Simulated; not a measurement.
# CaSiB3: a trial structure relaxed, part 3 of 3

Where does CaSiB3 go from the start given, CeGa3Cu type (I4mm, No. 107)?

DFT PBE, scalar-relativistic, plane waves, PAW. The steps go on from the part before.

## 4. Relaxing cell and atoms

The input, input.yaml:

```yaml
crystal:
  lattice:
    - [-1.8239562394, 1.8239562394, 4.1283175445]
    - [1.8239562394, -1.8239562394, 4.1283175445]
    - [1.8239562394, 1.8239562394, -4.1283175445]
  atoms:
    - { symbol: Ca, position: [0.1435265954, 0.1435265954, 0.0] }
    - { symbol: Si, position: [0.5088157601, 0.5088157601, 0.0] }
    - { symbol: B, position: [0.8781108258, 0.3781108258, 0.5] }
    - { symbol: B, position: [0.3781108258, 0.8781108258, 0.5] }
    - { symbol: B, position: [0.772035993, 0.772035993, 0.0] }
basis:
  ecutwfc: 420
kpoints:
  mp_grid: { grid: [14, 14, 14] }
hamiltonian:
  xc: pbe
scf:
  occupations: { method: gaussian, width: 0.1 }
output:
  forces: true
  stress: true
  eigenvalues: true
relax:
  adjacent_minimum: "off"
  f_tol: 0.01
  max_steps: 80
  cell: { stress_tol: 0.05 }
```

Command:

```
$ dft run input.yaml --threads 1 --pin off --max-ram 2560MiB --backend cpu --events-out ev --progress --plain --runs-dir out
```

Log:

```text
Warning: RAYON_NUM_THREADS=1 ignored (pool sized by the plan → 1); use --threads N
Engine: dft, aarch64-unknown-linux-gnu
Pseudopotentials: kind: paw
Pseudopotential: Ca, paw, valence charge 10, recommended cutoff 420 eV (normal), Ca.paw
Pseudopotential: Si, paw, valence charge 4, recommended cutoff 420 eV (normal), Si.paw
Pseudopotential: B, paw, valence charge 3, recommended cutoff 420 eV (normal), B.paw
Functional definition: PBE
  parameter kappa = 0.804
  parameter beta = 0.06672455060314922
  exchange = pbe_x(kappa = kappa, mu = beta*pi^2/3)
  correlation = pbe_c(beta = beta)
Crystal: 5 atoms, lattice volume = 54.937 Å³
Basis set: ecut = 420 eV, 1057 PW (Γ), exchange–correlation on 72×72×72 points (8 copies of the dense FFT grid, shifted against one another)
Bands: 17, of which v1, the nominal top of the filled ones, is band 12 counted from 1 (11 counted from 0)
Symmetry: 8 space group operations
Space group: I4mm (ITA 107), of the structure as read, at distance tolerance 3.8e-5 Å
k-points: 244 of 2744 (time reversal used)
Non-local potential: Ca, projectors of the file, l = 0: 3, l = 1: 2, l = 2: 2
Non-local potential: Si, projectors of the file, l = 0: 2, l = 1: 2, l = 2: 2
Non-local potential: B, projectors of the file, l = 0: 2, l = 1: 2, l = 2: 1
PAW form: soft (Blöchl's): semilocal exchange-correlation on the pseudo side does not see the compensation charge
PAW one-centre angular grid: Ca, 110 points (default); XC on 64 Gauss nodes
PAW one-centre angular grid: Si, 110 points (default); XC on 64 Gauss nodes
PAW one-centre angular grid: B, 110 points (default); XC on 64 Gauss nodes
Initial density: superposition of atomic densities (neutral atoms: chi_scale 0, normalization atom), corrected by the library's trained network
Initial wavefunctions: pseudopotential atomic-orbital guess
Functional: x = pbe(κ = 0.804, μ = 0.2195149727645171), c = pbe(β = 0.06672455060314922)
SCF iter   1: F=—  HF=-2919.167813 eV  |F-HF|=—  |Δ(HF+E_count)|=         —  Δρ=4.11e-3  dr2=1.28e-2  ethr=1.77e-3  ⟨swp⟩=7.4  Hψ=27133  notcnv=0
preconditioner: auto → Kerker (q_TF=auto, 2.360 Å⁻¹)  [metal: Δε(μ)=0.014 eV  Ē_g=13.213 eV  σ=0.100 eV  W_gap=0.08  n_scr=10 (ndim 8)  ℏωp=23.0 eV  f_vac=0.000  D(μ)=0.77/eV (n_scr^D=2)]
SCF iter   2: F=—  HF=-2919.165983 eV  |F-HF|=—  |Δ(HF+E_count)|=   1.83e-3  Δρ=2.25e-3  dr2=3.00e-3  ethr=5.58e-5  ⟨swp⟩=1.0  Hψ=6129  notcnv=0  defer=2
SCF iter   3: F=—  HF=-2919.165636 eV  |F-HF|=—  |Δ(HF+E_count)|=   3.46e-4  Δρ=5.53e-4  dr2=2.16e-4  ethr=1.30e-5  ⟨swp⟩=2.6  Hψ=5449  notcnv=0  defer=2
SCF iter   4: F=—  HF=-2919.165612 eV  |F-HF|=—  |Δ(HF+E_count)|=   2.39e-5  Δρ=1.22e-4  dr2=9.83e-6  ethr=9.41e-7  ⟨swp⟩=2.8  Hψ=6211  notcnv=0  defer=2
SCF iter   5: F=—  HF=-2919.165613 eV  |F-HF|=—  |Δ(HF+E_count)|=   3.22e-7  Δρ=3.20e-5  dr2=6.44e-7  ethr=4.28e-8  ⟨swp⟩=2.9  Hψ=6440  notcnv=0  defer=2
SCF iter   6: F=-2919.165613 eV  HF=-2919.165613 eV  |F-HF|=1.10e-8  |Δ(HF+E_count)|=   1.34e-8  Δρ=6.34e-6  dr2=2.99e-8  ethr=4.35e-10  ⟨swp⟩=7.4  Hψ=21553  notcnv=0
SCF 1 converged in 6 iterations: F = -2919.165613 eV  dr2 = 2.99e-8
relax step   1: F+E_penalty+E_count = -2919.16561267 eV  Δ(F+E_penalty+E_count) = +0.000e0 eV  max|allowed force component| = 1.683e-1 eV/Å  Δτ_max = 0.0000 Å  P = -0.365 GPa  Ω = 54.937 Å³  (6 SCF iters, dr2 threshold 1.00e-7 eV, accepted)
Crystal: 5 atoms, lattice volume = 54.875 Å³
Basis set: ecut = 420 eV, 1041 PW (Γ), exchange–correlation on 72×72×72 points (8 copies of the dense FFT grid, shifted against one another)
Initial density: handed on by an earlier stage of this run
Initial wavefunctions: those handed on with the density
iter 1 solved again at ethr=5.00e-7 eV; its pass at ethr=3.10e-3 eV (dr2=1.15e-4 eV) is discarded
SCF iter   1: F=—  HF=-2919.166630 eV  |F-HF|=—  |Δ(HF+E_count)|=         —  Δρ=3.88e-4  dr2=1.19e-4  ethr=5.00e-7  ⟨swp⟩=2.0  Hψ=25711  notcnv=0
preconditioner: auto → Kerker (q_TF=auto, 2.360 Å⁻¹)  [metal: Δε(μ)=0.007 eV  Ē_g=13.229 eV  σ=0.100 eV  W_gap=0.04  n_scr=10 (ndim 8)  ℏωp=23.0 eV  f_vac=0.000  D(μ)=0.76/eV (n_scr^D=2)]
SCF iter   2: F=—  HF=-2919.166606 eV  |F-HF|=—  |Δ(HF+E_count)|=   2.38e-5  Δρ=2.01e-4  dr2=2.87e-5  ethr=5.00e-7  ⟨swp⟩=2.0  Hψ=5450  notcnv=0
SCF iter   3: F=—  HF=-2919.166598 eV  |F-HF|=—  |Δ(HF+E_count)|=   7.83e-6  Δρ=3.33e-5  dr2=7.25e-7  ethr=1.25e-7  ⟨swp⟩=2.1  Hψ=5306  notcnv=0
SCF iter   4: F=-2919.166598 eV  HF=-2919.166598 eV  |F-HF|=3.39e-9  |Δ(HF+E_count)|=   1.47e-7  Δρ=7.08e-6  dr2=3.16e-8  ethr=2.17e-9  ⟨swp⟩=5.0  Hψ=17669  notcnv=0
SCF 2 converged in 4 iterations: F = -2919.166598 eV  dr2 = 3.16e-8
relax step   2: F+E_penalty+E_count = -2919.16659831 eV  Δ(F+E_penalty+E_count) = -9.856e-4 eV  max|allowed force component| = 9.921e-2 eV/Å  Δτ_max = 0.0036 Å  P = -0.175 GPa  Ω = 54.875 Å³  energy of the carried Pulay correction = +4.422e-5 eV  (4 SCF iters, dr2 threshold 5.00e-7 eV, accepted)
Crystal: 5 atoms, lattice volume = 54.828 Å³
iter 1 solved again at ethr=1.03e-6 eV; its pass at ethr=3.10e-3 eV (dr2=2.38e-4 eV) is discarded
SCF iter   1: F=—  HF=-2919.166956 eV  |F-HF|=—  |Δ(HF+E_count)|=         —  Δρ=4.91e-4  dr2=2.40e-4  ethr=1.03e-6  ⟨swp⟩=2.0  Hψ=23784  notcnv=0
preconditioner: auto → Kerker (q_TF=auto, 2.361 Å⁻¹)  [metal: Δε(μ)=0.023 eV  Ē_g=13.233 eV  σ=0.100 eV  W_gap=0.13  n_scr=10 (ndim 8)  ℏωp=23.0 eV  f_vac=0.000  D(μ)=0.76/eV (n_scr^D=2)]
SCF iter   2: F=—  HF=-2919.166906 eV  |F-HF|=—  |Δ(HF+E_count)|=   4.97e-5  Δρ=2.37e-4  dr2=5.63e-5  ethr=1.03e-6  ⟨swp⟩=1.8  Hψ=5245  notcnv=0
SCF iter   3: F=—  HF=-2919.166891 eV  |F-HF|=—  |Δ(HF+E_count)|=   1.55e-5  Δρ=4.48e-5  dr2=1.93e-6  ethr=2.45e-7  ⟨swp⟩=2.2  Hψ=5441  notcnv=0
SCF iter   4: F=-2919.166890 eV  HF=-2919.166890 eV  |F-HF|=1.91e-8  |Δ(HF+E_count)|=   5.28e-7  Δρ=9.36e-6  dr2=6.54e-8  ethr=2.17e-9  ⟨swp⟩=5.1  Hψ=19170  notcnv=0
SCF 3 converged in 4 iterations: F = -2919.166890 eV  dr2 = 6.54e-8
relax step   3: F+E_penalty+E_count = -2919.16689034 eV  Δ(F+E_penalty+E_count) = -2.920e-4 eV  max|allowed force component| = 3.424e-2 eV/Å  Δτ_max = 0.0061 Å  P = +0.037 GPa  Ω = 54.828 Å³  energy of the carried Pulay correction = +7.748e-5 eV  (4 SCF iters, dr2 threshold 5.00e-7 eV, accepted)
Crystal: 5 atoms, lattice volume = 54.843 Å³
iter 1 solved again at ethr=5.83e-8 eV; its pass at ethr=3.10e-3 eV (dr2=1.34e-5 eV) is discarded
SCF iter   1: F=—  HF=-2919.166963 eV  |F-HF|=—  |Δ(HF+E_count)|=         —  Δρ=1.34e-4  dr2=1.42e-5  ethr=5.83e-8  ⟨swp⟩=2.2  Hψ=25945  notcnv=0
preconditioner: auto → Kerker (q_TF=auto, 2.360 Å⁻¹)  [metal: Δε(μ)=0.011 eV  Ē_g=13.233 eV  σ=0.100 eV  W_gap=0.06  n_scr=10 (ndim 8)  ℏωp=23.0 eV  f_vac=0.000  D(μ)=0.76/eV (n_scr^D=2)]
SCF iter   2: F=—  HF=-2919.166962 eV  |F-HF|=—  |Δ(HF+E_count)|=   1.54e-6  Δρ=7.00e-5  dr2=3.81e-6  ethr=5.83e-8  ⟨swp⟩=1.6  Hψ=4862  notcnv=0
SCF iter   3: F=-2919.166960 eV  HF=-2919.166960 eV  |F-HF|=1.07e-7  |Δ(HF+E_count)|=   1.10e-6  Δρ=1.31e-5  dr2=1.78e-7  ethr=8.56e-10  ⟨swp⟩=3.3  Hψ=16721  notcnv=0
SCF 4 converged in 3 iterations: F = -2919.166960 eV  dr2 = 1.78e-7
relax step   4: F+E_penalty+E_count = -2919.16696032 eV  Δ(F+E_penalty+E_count) = -6.998e-5 eV  max|allowed force component| = 9.265e-3 eV/Å  Δτ_max = 0.0011 Å  P = -0.029 GPa  Ω = 54.843 Å³  energy of the carried Pulay correction = +6.685e-5 eV  (3 SCF iters, dr2 threshold 1.97e-7 eV, accepted)
Initial wavefunctions: pseudopotential atomic-orbital guess (no wavefunctions were taken with the density)
iter 1 solved again at ethr=1.58e-6 eV; its pass at ethr=3.10e-3 eV (dr2=3.64e-4 eV) is discarded
SCF iter   1: F=—  HF=-2919.166903 eV  |F-HF|=—  |Δ(HF+E_count)|=         —  Δρ=1.42e-5  dr2=1.75e-7  ethr=1.58e-6  ⟨swp⟩=2.3  Hψ=35735  notcnv=0
eigensolver tolerance schedule: the retry pair's looser diagonalisation over-reported the residual by 2081.52 of it (diagonalisation noise at an unbounded share of the residual, at the tolerance the schedule requests for it); recorded, not acted on — ethr = c·dr2/N_el stays at c = 1.0e-1
preconditioner: auto → Kerker (q_TF=auto, 2.360 Å⁻¹)  [metal: Δε(μ)=0.012 eV  Ē_g=13.233 eV  σ=0.100 eV  W_gap=0.07  n_scr=10 (ndim 8)  ℏωp=23.0 eV  f_vac=0.000  D(μ)=0.76/eV (n_scr^D=2)]
SCF iter   2: F=—  HF=-2919.166904 eV  |F-HF|=—  |Δ(HF+E_count)|=   1.37e-6  Δρ=8.86e-6  dr2=7.25e-8  ethr=7.61e-10  ⟨swp⟩=2.3  Hψ=6830  notcnv=0
SCF iter   3: F=—  HF=-2919.166904 eV  |F-HF|=—  |Δ(HF+E_count)|=   1.27e-8  Δρ=1.49e-6  dr2=1.29e-9  ethr=3.15e-10  ⟨swp⟩=2.7  Hψ=6308  notcnv=0
SCF iter   4: F=—  HF=-2919.166904 eV  |F-HF|=—  |Δ(HF+E_count)|=  1.18e-11  Δρ=5.12e-7  dr2=1.24e-10  ethr=5.62e-12  ⟨swp⟩=2.2  Hψ=6939  notcnv=0
SCF iter   5: F=-2919.166904 eV  HF=-2919.166904 eV  |F-HF|=4.55e-13  |Δ(HF+E_count)|=  2.00e-11  Δρ=8.60e-8  dr2=4.44e-12  ethr=1.00e-12  ⟨swp⟩=4.2  Hψ=14098  notcnv=0
SCF 5 converged in 5 iterations: F = -2919.166904 eV  dr2 = 4.44e-12
relax step   5: F+E_penalty+E_count = -2919.16690399 eV  Δ(F+E_penalty+E_count) = +5.633e-5 eV  max|allowed force component| = 9.369e-3 eV/Å  Δτ_max = 0.0000 Å  P = -0.030 GPa  Ω = 54.843 Å³  stress off target by 3.79e-2 GPa  SCF on the basis re-selected at this cell (its energy is not comparable with the rows above)  (5 SCF iters)
basis re-selected at this cell: Δ(F+E_penalty+E_count) = +5.633e-5 eV, ΔP = -0.001 GPa vs the last step (what re-selecting the basis moved, of the pressure what is left beyond the Pulay correction that the steps carried, after the strain that the cell walked since its last selection, with what the two solves' SCF thresholds leave and, on support functions, any second-order correction that the steps lacked; it is no measure of the basis error at this ecutwfc). This SCF's stress stands 3.79e-2 GPa from its target on what of the cell is left free (relax.cell.stress_tol is 5.00e-2 GPa) and its largest allowed force component is 9.37e-3 eV/Å (relax.f_tol is 1.00e-2 eV/Å): within both
SCF converged after 5 iterations
Free energy (F): -2919.166904 eV
Harris-Foulkes:  -2919.166904 eV  (|F-HF|=4.55e-13)
Internal energy: -2919.163099 eV  (E = F + TS)
E sigma→0 (E₀):  -2919.165002 eV
Entropy (-TS):   -0.003805 eV (-0.761 meV/atom)
Fermi energy:    11.301572 eV
--- Per-component energies (eV) ---
  E_band       = -37.314969
  E_kinetic    = 462.766857
  E_local      = -663.494297  (includes V_loc(G=0)·N_el)
  E_nonlocal   = 125.178981
  E_hartree    = 223.686898
  E_xc         = -289.967770
  E_vxc        = -334.201504  (∫ρ·V_xc dr)
  E_paw        = -1606.800313  (= ΣΔE_a)
  E_vpaw       = -74.938809  (= ΣTr[D̂ρ^β])
  E_aug_tail   = -0.000007  (compensation charges beyond the density's cutoff)
  E_ewald      = -1170.533449
  E_smearing   = -0.003805  (= −TS)
  E_closure    = 0.000000  (closes the sum)
  Σ components = -2919.166904   (vs F -2919.166904, Δ=0.00e0)
--- Forces (eV/Å), atoms counted from 1 ---
  atom   1  Ca     0.00000000     0.00000000     0.00142700
  atom   2  Si    -0.00000000    -0.00000000     0.00176902
  atom   3  B      0.00000000     0.00000000    -0.00628288
  atom   4  B     -0.00000000    -0.00000000    -0.00628288
  atom   5  B      0.00000000     0.00000000     0.00936922
  max |Σ_I F_I| component: 5.18e-7 eV/Å
--- Stress (GPa, compression-positive) ---
       -0.037934       0.000000      -0.000000
        0.000000      -0.037934       0.000000
       -0.000000       0.000000      -0.014663
  P = ⅓ Tr σ = -0.0302 GPa (-0.302 kbar)
--- Band table (eV; the first three rows and the last of 244) ---
  k-point 0: bands = ["-29.0614", "-10.2868", "-10.1297", "-10.1297", "-2.3889", "5.1033", "5.2875", "6.1237", "6.1237", "8.3514", "9.7126", "10.7676", "10.7676", "11.9446", "15.1132", "16.0449", "16.0449"]
  k-point 1: bands = ["-29.0597", "-10.2844", "-10.1455", "-10.1399", "-2.2785", "4.8838", "5.2651", "5.6751", "6.3757", "8.8128", "9.3953", "10.2153", "11.3731", "12.1622", "15.3798", "15.5238", "16.0849"]
  k-point 2: bands = ["-29.0550", "-10.2778", "-10.1868", "-10.1682", "-1.9561", "4.3777", "4.8976", "5.3907", "6.7536", "8.5132", "9.0861", "10.2969", "12.4271", "12.7781", "14.4067", "15.7522", "16.1801"]
  k-point 243: bands = ["-29.0594", "-10.3958", "-10.1400", "-10.1400", "-1.1923", "1.2116", "6.1814", "6.1814", "7.3326", "10.5424", "10.9336", "12.2004", "12.2004", "12.5262", "13.9536", "13.9536", "15.1928"]
--- Relaxed structure (4 steps of the walk, 4 accepted, 1 SCFs on fresh bases) ---
  F+E_penalty+E_count = -2919.16690399 eV   max|allowed force component| = 9.369e-3 eV/Å   (the final SCF, on the basis selected at the relaxed cell)
  cell:  # Å, volume = 54.8429 Å³
    - [-1.8209649458744879, 1.8209649458744879, 4.134829799262236]
    - [1.8209649458744879, -1.8209649458744879, 4.134829799262236]
    - [1.8209649458744879, 1.8209649458744879, -4.134829799262236]
  atoms:
    - { symbol: Ca, position: [0.14372592689991007, 0.14372592689991007, -3.6993506877429887e-35] }
    - { symbol: Si, position: [0.5077694234381278, 0.5077694234381278, -9.715559336029637e-34] }
    - { symbol: B, position: [0.8785336278202045, 0.3785336278202043, 0.5000000000000001] }
    - { symbol: B, position: [0.3785336278202043, 0.8785336278202045, 0.5000000000000001] }
    - { symbol: B, position: [0.7720373941215535, 0.7720373941215535, 1.5522082088221755e-33] }
```

It took 2.4 min on 1 thread of Arm Neoverse V1, shared host; peak memory 0.56 GiB.

Step by step:

| step | energy from step 1 (eV/cell) | largest force component (eV/Å) | pressure (GPa) | volume (Å³) |
| --- | --- | --- | --- | --- |
| 1 | 0.0000 | 0.1683 | -0.37 | 54.94 |
| 2 | -0.0010 | 0.0992 | -0.17 | 54.87 |
| 3 | -0.0013 | 0.0342 | 0.04 | 54.83 |
| 4 | -0.0013 | 0.0093 | -0.03 | 54.84 |
| 5 | -0.0013 | 0.0094 | -0.03 | 54.84 |

Step 1 is the start. Step 5 repeats the geometry before it on a plane-wave basis chosen anew for that cell, so its energy need not be comparable with the rows above.

Lengths and angles in the start's conventional setting:

|  | before | after | change |
| --- | --- | --- | --- |
| a (Å) | 3.648 | 3.642 | -0.2 % |
| b (Å) | 3.648 | 3.642 | -0.2 % |
| c (Å) | 8.257 | 8.270 | +0.2 % |
| volume (Å³/atom) | 10.99 | 10.97 | -0.2 % |
| shortest distance (Å) | 2.023 | 2.023 | 0.0 % |
| space group (0.01 Å) | I4mm | I4mm | same |

Forces and stress were held to the start's 8 operations: a distortion of lower symmetry was not tested.

## 5. Results

This closing draws on all 3 parts. Changes of volume or cell count from the first structure of part 1.

Formation energies count from the elements, computed with the same settings in runs not shown here.

| quantity | value |
| --- | --- |
| cell (conventional) | a = 3.642 Å, b = 3.642 Å, c = 8.270 Å, α = 90.00°, β = 90.00°, γ = 90.00° |
| space group | I4mm (No. 107) |
| volume | 10.97 Å³/atom |
| gap on the mesh | none (metal) |
| formation energy from the elements | +0.250 eV/atom |

**Reading.** The space group stayed I4mm, and from the first guess the volume went from 12.18 to 10.97 Å³/atom. The formation energy of +0.25 eV/atom is positive, so the elements lie lower than this structure; another structure of the compound can lie lower.
